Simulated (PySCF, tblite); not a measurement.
# C5H8O: Lewis adducts, NMR shifts

Aim: compute the Lewis adducts, NMR shifts of C5H8O (`C=C(C)C(C)=O`).

Computed with tblite 0.8.0 and PySCF 2.14.0 and routines of our own; the level stands in each step. Atoms count from 0.

### 1 The system as given

14 atoms, charge 0, multiplicity 1; geometry from: start built from the parent or by distance geometry.

### 2 Relaxing the molecule with GFN2-xTB

The job: settings as JSON, then the geometry in Å.

```
{"job": {"kind": "relax", "xc": "GFN2-xTB", "basis": "xTB"}, "charge": 0, "multiplicity": 1}
C      1.561100    -1.265300    -0.201700
C      0.600200    -0.303800    -0.038200
C      0.943500     1.094600     0.351900
C     -0.828700    -0.704500    -0.155800
C     -1.809100     0.300400    -0.636100
O     -1.202200    -1.853600     0.167300
H      1.274600    -2.279500    -0.444900
H      2.614600    -1.030500    -0.096900
H      0.373900     1.397300     1.237800
H      0.662800     1.778000    -0.466400
H      1.983400     1.231600     0.564200
H     -2.094300     0.978600     0.159700
H     -2.712900    -0.203700    -0.997200
H     -1.368200     0.859300    -1.493000
```

On the command line:

```bash
OMP_NUM_THREADS=1 python redox_run.py task.json out
```

One launch serves the whole session: the jobs run in the order shown.

Standard output:

```text
step      E/eV     max force
  0    -511.63558    2.847
  1    -511.70408    2.969
  2    -511.77001    0.522
  3    -511.77550    0.399
  4    -511.78081    0.264
  5    -511.78506    0.226
  6    -511.78706    0.105
  7    -511.78835    0.097
  8    -511.78943    0.095
  9    -511.79036    0.088
 10    -511.79128    0.079
 11    -511.79229    0.077
 12    -511.79334    0.089
 13    -511.79432    0.088
 14    -511.79518    0.069
 15    -511.79603    0.093
 16    -511.79688    0.095
 17    -511.79758    0.078
 18    -511.79808    0.056
 19    -511.79849    0.067
 20    -511.79894    0.084
 21    -511.79943    0.072
 22    -511.79986    0.060
 23    -511.80023    0.053
 24    -511.80072    0.064
 25    -511.80156    0.086
 26    -511.80279    0.107
 27    -511.80404    0.084
 28    -511.80494    0.071
 29    -511.80559    0.073
 30    -511.80622    0.079
 31    -511.80695    0.079
 32    -511.80761    0.057
 33    -511.80813    0.055
 34    -511.80862    0.063
 35    -511.80918    0.068
 36    -511.80979    0.057
 37    -511.81034    0.054
 38    -511.81082    0.061
 39    -511.81129    0.065
 40    -511.81179    0.080
 41    -511.81231    0.077
 42    -511.81286    0.095
 43    -511.81326    0.089
 44    -511.81371    0.069
 45    -511.81415    0.057
 46    -511.81449    0.054
 47    -511.81474    0.044
 48    -511.81497    0.047
 49    -511.81517    0.047
 50    -511.81534    0.027
 51    -511.81545    0.063
 52    -511.81553    0.032
 53    -511.81559    0.021
 54    -511.81567    0.028
 55    -511.81576    0.035
 56    -511.81584    0.034
 57    -511.81590    0.027
 58    -511.81595    0.019
 59    -511.81601    0.022
 60    -511.81607    0.029
 61    -511.81614    0.035
 62    -511.81621    0.027
 63    -511.81628    0.024
 64    -511.81635    0.027
 65    -511.81644    0.032
 66    -511.81657    0.039
 67    -511.81674    0.042
 68    -511.81696    0.043
 69    -511.81718    0.042
 70    -511.81737    0.036
 71    -511.81754    0.047
 72    -511.81775    0.057
 73    -511.81798    0.057
 74    -511.81821    0.040
 75    -511.81835    0.030
 76    -511.81855    0.042
 77    -511.81881    0.060
 78    -511.81913    0.052
 79    -511.81931    0.044
 80    -511.81939    0.023
 81    -511.81947    0.035
 82    -511.81954    0.019
 83    -511.81958    0.018
 84    -511.81960    0.013
 85    -511.81962    0.017
 86    -511.81964    0.018
 87    -511.81966    0.015
 88    -511.81968    0.013
 89    -511.81969    0.012
 90    -511.81971    0.010
 91    -511.81974    0.013
 92    -511.81977    0.014
 93    -511.81979    0.012
 94    -511.81980    0.011
 95    -511.81981    0.008
```

Along the way: (not every step is listed)

```
step  energy from step 0 (eV)  largest force (eV/Å)
   0                   0.0000                2.8471
   1                  -0.0685                2.9691
   2                  -0.1344                0.5218
   3                  -0.1399                0.3990
   4                  -0.1452                0.2644
   5                  -0.1495                0.2259
   6                  -0.1515                0.1046
   7                  -0.1528                0.0967
   8                  -0.1538                0.0946
  16                  -0.1613                0.0949
  24                  -0.1651                0.0642
  32                  -0.1720                0.0571
  40                  -0.1762                0.0801
  48                  -0.1794                0.0474
  56                  -0.1803                0.0344
  64                  -0.1808                0.0266
  72                  -0.1822                0.0566
  80                  -0.1838                0.0234
  88                  -0.1841                0.0132
  90                  -0.1841                0.0105
  91                  -0.1842                0.0130
  92                  -0.1842                0.0141
  93                  -0.1842                0.0122
  94                  -0.1842                0.0110
  95                  -0.1842                0.0081
```

Distances of close pairs at the start and the end, largest changes first:

| bond | before (Å) | after (Å) | change (Å) |
| --- | --- | --- | --- |
| C3–O5 | 1.251 | 1.211 | -0.040 |
| C0–C1 | 1.369 | 1.332 | -0.037 |
| C4–H13 | 1.114 | 1.088 | -0.026 |
| C3–C4 | 1.484 | 1.508 | +0.025 |
| C2–H10 | 1.070 | 1.087 | +0.017 |
| C2–H9 | 1.102 | 1.088 | -0.014 |
| C4–H12 | 1.096 | 1.087 | -0.009 |
| C0–H7 | 1.084 | 1.077 | -0.007 |

The end geometry stands in the next job.

### 3 Vibrational analysis with GFN2-xTB

The job: settings as JSON, then the geometry in Å.

```
{"job": {"kind": "ir", "xc": "GFN2-xTB", "basis": "xTB"}, "charge": 0, "multiplicity": 1}
C      1.551189    -1.278008     0.004244
C      0.606636    -0.340708    -0.048951
C      0.898601     1.105272     0.207452
C     -0.786171    -0.764089    -0.373186
C     -1.811204     0.332596    -0.521043
O     -1.080516    -1.929791    -0.515985
H      1.303366    -2.310001    -0.179911
H      2.579475    -1.048884     0.227752
H      0.353691     1.457496     1.082081
H      0.607553     1.721250    -0.641123
H      1.961566     1.245022     0.387178
H     -1.878182     0.914425     0.395258
H     -2.780329    -0.107161    -0.742587
H     -1.527031     1.001636    -1.330489
```

Standard output:

```text
mode    cm-1     km/mol
  1      30.9      4.57
  2     128.1      0.01
  3     212.3      0.89
  4     272.1      3.42
  5     337.0      0.10
  6     380.6      1.30
  7     429.8      1.68
  8     550.6     10.55
  9     563.8      5.26
 10     698.9      0.01
 11     751.0      6.79
 12     922.9     20.67
 13     942.0      0.54
 14     988.4     26.91
 15     992.1     22.54
 16    1024.4      6.65
 17    1037.8      0.19
 18    1140.7    112.36
 19    1288.1     78.53
 20    1365.2     24.10
 21    1382.1      9.25
 22    1407.6      9.49
 23    1450.2     15.13
 24    1461.2      3.99
 25    1485.3      6.10
 26    1485.7     12.40
 27    1662.7    100.24
 28    1734.6    185.42
 29    3012.7     20.84
 30    3024.3      6.55
 31    3027.9     21.12
 32    3035.2     14.92
 33    3047.6     19.01
 34    3055.7     16.99
 35    3102.2     12.78
 36    3135.2     18.49
ZPE 302.458  H(298)-E 324.030  G(298)-E 221.869 kJ/mol  S 342.65 J/(mol K)
```

Which atoms move in the most intense modes:

```csv
cm⁻¹,km/mol,atoms
988,26.9,"C3 25 %, H13 25 %, H11 22 %, C4 16 %"
992,22.5,"C4 22 %, H11 18 %, H12 18 %, H13 15 %"
1141,112.4,"C3 43 %, H12 16 %, C4 12 %"
1288,78.5,"C1 53 %, C3 19 %"
1365,24.1,"H13 27 %, H11 27 %, H12 20 %, C4 19 %"
1663,100.2,"C1 48 %, C0 34 %"
1735,185.4,"C3 55 %, O5 32 %"
3028,21.1,"H11 30 %, H13 29 %, H9 29 %"
```

### 4 Relaxing the molecule at PBE0-D3(BJ)/ma-def2-SVP

The job, as its differences from that of step 3:

```diff
@@ -1,2 +1,2 @@
-{"job": {"kind": "ir", "xc": "GFN2-xTB", "basis": "xTB"}, "charge": 0, "multiplicity": 1}
+{"job": {"xc": "PBE0", "basis": "ma-def2-SVP", "d3": "d3bj", "grid": 1, "kind": "geom"}, "charge": 0, "multiplicity": 1}
 C      1.551189    -1.278008     0.004244
```

Standard output:

```text
step   0  E = -270.04989913  max force = 0.010934
step   1  E = -270.05135142  max force = 0.001780
step   2  E = -270.05136992  max force = 0.000153
step   3  E = -270.05137800  max force = 0.000285
optimisation converged
```

It took 28 s on 1 thread of Arm Neoverse V2, shared host; peak memory 0.61 GiB.

Step by step:

| step | energy from step 0 (eV) | largest force component (eV/Å) |
| --- | --- | --- |
| 0 | 0.0000 | 0.5622 |
| 1 | -0.0395 | 0.0915 |
| 2 | -0.0400 | 0.0079 |
| 3 | -0.0402 | 0.0147 |

Close pairs (by a distance rule), those that changed most:

| bond | before (Å) | after (Å) | change (Å) |
| --- | --- | --- | --- |
| C1–C3 | 1.491 | 1.508 | +0.017 |
| C0–H7 | 1.077 | 1.093 | +0.016 |
| C0–H6 | 1.077 | 1.093 | +0.016 |
| C4–H13 | 1.088 | 1.101 | +0.014 |
| C2–H9 | 1.088 | 1.101 | +0.013 |
| C4–H11 | 1.087 | 1.101 | +0.013 |
| C2–H8 | 1.089 | 1.102 | +0.013 |
| C2–H10 | 1.087 | 1.098 | +0.011 |

The next job starts from the end point, and lists it.

```
                         at the end point                value
rotational constants (GHz, main isotopes)  4.951, 3.410, 2.072
                        dipole moment (D)                 3.21
```

### 5 Single point (C5H8O): wB97X-D3(BJ)/ma-def2-TZVP

Geometry: PBE0-D3(BJ)/ma-def2-SVP.

The job: settings as JSON, then the geometry in Å.

```
{"job": {"kind": "sp", "xc": "wB97X", "basis": "ma-def2-TZVP", "d3": "d3bj", "grid": 2}, "charge": 0, "multiplicity": 1}
C      1.559513    -1.292779     0.001838
C      0.621081    -0.336502    -0.049475
C      0.914924     1.111607     0.212256
C     -0.785265    -0.760171    -0.390857
C     -1.834086     0.316967    -0.509859
O     -1.066904    -1.925488    -0.572523
H      1.287394    -2.332535    -0.195892
H      2.601073    -1.061118     0.238200
H      0.348082     1.492624     1.076963
H      0.647467     1.745848    -0.647656
H      1.982759     1.263027     0.420453
H     -1.904396     0.906311     0.417128
H     -2.804741    -0.143143    -0.729662
H     -1.571794     1.021075    -1.315297
```

Standard output:

```text
coarse grid: 11480 points
cycle   1  E = -270.6366067252  dE =  8.995e-01  |g| = 8.329e-01  |ddm| = 2.800e+00
cycle   2  E = -270.5064691611  dE =  1.301e-01  |g| = 1.258e+00  |ddm| = 2.865e+00
cycle   3  E = -270.7822892885  dE = -2.758e-01  |g| = 5.384e-02  |ddm| = 2.264e+00
cycle   4  E = -270.7831185307  dE = -8.292e-04  |g| = 3.156e-02  |ddm| = 1.892e-01
cycle   5  E = -270.7833877638  dE = -2.692e-04  |g| = 9.219e-03  |ddm| = 6.779e-02
cycle   6  E = -270.7834173220  dE = -2.956e-05  |g| = 3.552e-03  |ddm| = 2.767e-02
cycle   7  E = -270.7834228872  dE = -5.565e-06  |g| = 1.526e-03  |ddm| = 1.059e-02
final grid: 110224 points
cycle   8  E = -270.7702969293  dE = -5.006e-05  |g| = 5.670e-03  |ddm| = 9.084e-02
cycle   9  E = -270.7702948377  dE =  2.092e-06  |g| = 6.972e-03  |ddm| = 1.103e-02
cycle  10  E = -270.7703029493  dE = -8.112e-06  |g| = 6.737e-04  |ddm| = 5.659e-03
cycle  11  E = -270.7703030351  dE = -8.580e-08  |g| = 2.764e-04  |ddm| = 1.041e-03
cycle  12  E = -270.7703030578  dE = -2.268e-08  |g| = 8.395e-05  |ddm| = 6.003e-04
cycle  13  E = -270.7703030600  dE = -2.210e-09  |g| = 2.676e-05  |ddm| = 1.988e-04
converged SCF energy = -270.7703030600
```

Wall time 18 s (1 thread of Arm Neoverse V2, shared host); peak memory 1.1 GiB.

### 6 Relaxing the molecule with GFN2-xTB

This step treats C5H9O−, `CC(C)=C(C)[O-]`.

The job: settings as JSON, then the geometry in Å.

```
{"job": {"kind": "relax", "xc": "GFN2-xTB", "basis": "xTB"}, "charge": -1, "multiplicity": 1}
C      1.575800    -1.298900    -0.003400
C      0.610400    -0.327800    -0.072500
C      0.932400     1.104000     0.215400
C     -0.787800    -0.745500    -0.411500
C     -1.837300     0.313100    -0.498500
O     -1.077900    -1.927200    -0.581300
H      1.287800    -2.326700    -0.206900
H      2.612500    -1.052100     0.243200
H      0.357100     1.485800     1.075700
H      0.638100     1.743200    -0.642400
H      1.975800     1.259100     0.413600
H     -1.912800     0.899600     0.417000
H     -2.815900    -0.140800    -0.713100
H     -1.564400     1.019200    -1.324200
H      1.661200    -1.219000    -1.093300
```

Standard output:

```text
step      E/eV     max force
  0    -528.83884   10.439
  1    -529.95149    5.464
  2    -530.46776    2.469
  3    -530.86867    1.874
  4    -531.04175    1.142
  5    -531.12021    0.699
  6    -531.15260    0.495
  7    -531.16558    0.383
  8    -531.18144    0.356
  9    -531.19217    0.326
 10    -531.20297    0.267
 11    -531.20985    0.269
 12    -531.21562    0.214
 13    -531.22122    0.213
 14    -531.22755    0.221
 15    -531.23475    0.242
 16    -531.24225    0.210
 17    -531.24886    0.203
 18    -531.25368    0.156
 19    -531.25706    0.156
 20    -531.25970    0.129
 21    -531.26162    0.093
 22    -531.26305    0.099
 23    -531.26458    0.108
 24    -531.26652    0.104
 25    -531.26866    0.112
 26    -531.27063    0.109
 27    -531.27219    0.107
 28    -531.27358    0.099
 29    -531.27522    0.113
 30    -531.27725    0.120
 31    -531.27960    0.132
 32    -531.28224    0.143
 33    -531.28497    0.136
 34    -531.28723    0.116
 35    -531.28870    0.084
 36    -531.28965    0.068
 37    -531.29041    0.071
 38    -531.29113    0.078
 39    -531.29188    0.061
 40    -531.29264    0.074
 41    -531.29348    0.084
 42    -531.29443    0.089
 43    -531.29556    0.110
 44    -531.29692    0.083
 45    -531.29831    0.066
 46    -531.29903    0.070
 47    -531.30007    0.088
 48    -531.30111    0.087
 49    -531.30223    0.069
 50    -531.30319    0.082
 51    -531.30409    0.103
 52    -531.30506    0.097
 53    -531.30620    0.093
 54    -531.30705    0.061
 55    -531.30771    0.056
 56    -531.30824    0.079
 57    -531.30867    0.049
 58    -531.30905    0.046
 59    -531.30923    0.042
 60    -531.30934    0.034
 61    -531.30948    0.033
 62    -531.30959    0.021
 63    -531.30967    0.020
 64    -531.30974    0.025
 65    -531.30983    0.027
 66    -531.30991    0.026
 67    -531.30998    0.021
 68    -531.31004    0.022
 69    -531.31010    0.019
 70    -531.31015    0.018
 71    -531.31019    0.010
 72    -531.31020    0.009
```

Step by step: (not every step is listed)

```csv
step,energy from step 0 (eV),largest force (eV/Å)
0,0.0000,10.4387
1,-1.1127,5.4644
2,-1.6289,2.4695
3,-2.0298,1.8742
4,-2.2029,1.1420
5,-2.2814,0.6986
6,-2.3138,0.4952
7,-2.3267,0.3829
8,-2.3426,0.3565
13,-2.3824,0.2134
18,-2.4148,0.1561
23,-2.4257,0.1081
28,-2.4347,0.0986
33,-2.4461,0.1364
38,-2.4523,0.0777
43,-2.4567,0.1104
48,-2.4623,0.0870
53,-2.4674,0.0934
58,-2.4702,0.0459
63,-2.4708,0.0198
67,-2.4711,0.0210
68,-2.4712,0.0221
69,-2.4713,0.0193
70,-2.4713,0.0177
71,-2.4714,0.0105
72,-2.4714,0.0093
```

Close pairs (by a distance rule), those that changed most:

| bond | before (Å) | after (Å) | change (Å) |
| --- | --- | --- | --- |
| C0–C1 | 1.371 | 1.504 | +0.133 |
| C1–C3 | 1.498 | 1.366 | -0.132 |
| C3–C4 | 1.493 | 1.548 | +0.055 |
| C3–O5 | 1.229 | 1.271 | +0.042 |
| C4–H13 | 1.120 | 1.092 | -0.028 |
| C2–H10 | 1.073 | 1.092 | +0.019 |
| C1–C2 | 1.496 | 1.507 | +0.011 |
| C4–H12 | 1.100 | 1.090 | -0.010 |

The next job starts from the end point, and lists it.

### 7 Infrared spectrum with GFN2-xTB

The job: settings as JSON, then the geometry in Å.

```
{"job": {"kind": "ir", "xc": "GFN2-xTB", "basis": "xTB"}, "charge": -1, "multiplicity": 1}
C      1.650717    -1.305872    -0.210334
C      0.516075    -0.318507    -0.194084
C      0.885966     1.122586     0.043699
C     -0.765610    -0.744032    -0.401331
C     -1.866957     0.343093    -0.377066
O     -1.139474    -1.941074    -0.608473
H      1.229008    -2.292893    -0.388407
H      2.202708    -1.330085     0.741280
H      0.347817     1.562035     0.893802
H      0.678429     1.766250    -0.823977
H      1.954231     1.202148     0.257093
H     -1.928656     0.814577     0.606126
H     -2.826381    -0.121588    -0.602402
H     -1.667768     1.121702    -1.115912
H      2.384840    -1.092566    -1.001992
```

Standard output:

```text
mode    cm-1     km/mol
  1      25.9      0.17
  2     155.3      5.27
  3     166.6      0.95
  4     178.4      0.01
  5     241.3      6.77
  6     253.0      4.19
  7     341.4      3.35
  8     437.1      4.91
  9     530.9     16.62
 10     546.7      4.16
 11     742.3      1.46
 12     933.0     16.13
 13     966.8     15.27
 14     976.6     14.48
 15     990.4      1.77
 16    1020.0      0.51
 17    1064.1      1.09
 18    1089.3     90.51
 19    1249.8     20.55
 20    1353.4     12.17
 21    1361.1    109.65
 22    1386.9     60.55
 23    1405.5     56.49
 24    1501.9      0.20
 25    1503.9      0.97
 26    1506.7      0.20
 27    1520.1     15.57
 28    1522.4     23.91
 29    1533.9      2.59
 30    1684.0    456.64
 31    2808.3    131.79
 32    2822.4    195.75
 33    2857.1    226.27
 34    2878.1    115.79
 35    2946.6    118.49
 36    2959.9     90.97
 37    2966.3    111.56
 38    3003.5     75.22
 39    3024.2     34.86
ZPE 325.714  H(298)-E 349.235  G(298)-E 242.722 kJ/mol  S 357.25 J/(mol K)
```

Which atoms move in the most intense modes:

| cm⁻¹ | km/mol | atoms |
| --- | --- | --- |
| 1361 | 109.7 | C3 23 %, C1 19 %, O5 19 %, H7 11 % |
| 1684 | 456.6 | C3 56 %, C1 30 % |
| 2808 | 131.8 | H14 47 %, H7 42 % |
| 2822 | 195.8 | H9 71 %, H8 18 % |
| 2857 | 226.3 | H7 49 %, H14 46 % |
| 2878 | 115.8 | H8 72 %, H9 20 % |
| 2947 | 118.5 | H11 64 %, H13 28 % |
| 2966 | 111.6 | H10 90 % |

### 8 Optimising the geometry at PBE0-D3(BJ)/ma-def2-SVP

This step treats C₅H₉O−, `CC(C)=C(C)[O-]`.

The job, as its differences from that of step 7:

```diff
@@ -1,2 +1,2 @@
-{"job": {"kind": "ir", "xc": "GFN2-xTB", "basis": "xTB"}, "charge": -1, "multiplicity": 1}
+{"job": {"xc": "PBE0", "basis": "ma-def2-SVP", "d3": "d3bj", "grid": 1, "kind": "geom"}, "charge": -1, "multiplicity": 1}
 C      1.650717    -1.305872    -0.210334
```

Standard output:

```text
step   0  E = -270.67818787  max force = 0.025482
step   1  E = -270.68014729  max force = 0.002476
step   2  E = -270.68021117  max force = 0.000255
step   3  E = -270.68030768  max force = 0.002502
step   4  E = -270.68035767  max force = 0.000743
step   5  E = -270.68039025  max force = 0.001079
step   6  E = -270.68051268  max force = 0.006145
step   7  E = -270.68069329  max force = 0.011976
step   8  E = -270.68109249  max force = 0.010167
step   9  E = -270.68150866  max force = 0.003724
step  10  E = -270.68168903  max force = 0.002578
step  11  E = -270.68173982  max force = 0.001554
step  12  E = -270.68179332  max force = 0.001005
step  13  E = -270.68187707  max force = 0.000764
step  14  E = -270.68190436  max force = 0.000530
step  15  E = -270.68191636  max force = 0.000492
step  16  E = -270.68193118  max force = 0.000426
optimisation converged
```

Run time: 2.2 min. Hardware: 1 thread of Arm Neoverse V2, shared host; peak memory 0.65 GiB.

The steps of the relaxation:

```
step  energy from step 0 (eV)  largest force component (eV/Å)
   0                   0.0000                          1.3103
   1                  -0.0533                          0.1273
   2                  -0.0551                          0.0131
   3                  -0.0577                          0.1287
   4                  -0.0590                          0.0382
   5                  -0.0599                          0.0555
   6                  -0.0633                          0.3160
   7                  -0.0682                          0.6158
   8                  -0.0790                          0.5228
   9                  -0.0904                          0.1915
  10                  -0.0953                          0.1326
  11                  -0.0967                          0.0799
  12                  -0.0981                          0.0517
  13                  -0.1004                          0.0393
  14                  -0.1011                          0.0273
  15                  -0.1015                          0.0253
  16                  -0.1019                          0.0219
```

Close pairs (by a distance rule), those that changed most:

```
  bond  before (Å)  after (Å)  change (Å)
 C1–C3       1.366      1.392      +0.026
C2–H10       1.092      1.116      +0.024
 C2–H9       1.100      1.116      +0.016
C0–H14       1.101      1.115      +0.014
 C0–H7       1.100      1.114      +0.014
C4–H13       1.092      1.105      +0.013
 C0–H6       1.088      1.101      +0.013
C4–H11       1.092      1.105      +0.013
```

The next job starts from the end point, and lists it.

| at the end point | value |
| --- | --- |
| rotational constants (GHz, main isotopes) | 4.719, 3.200, 1.978 |

(Part 1 of 4 ends here.)
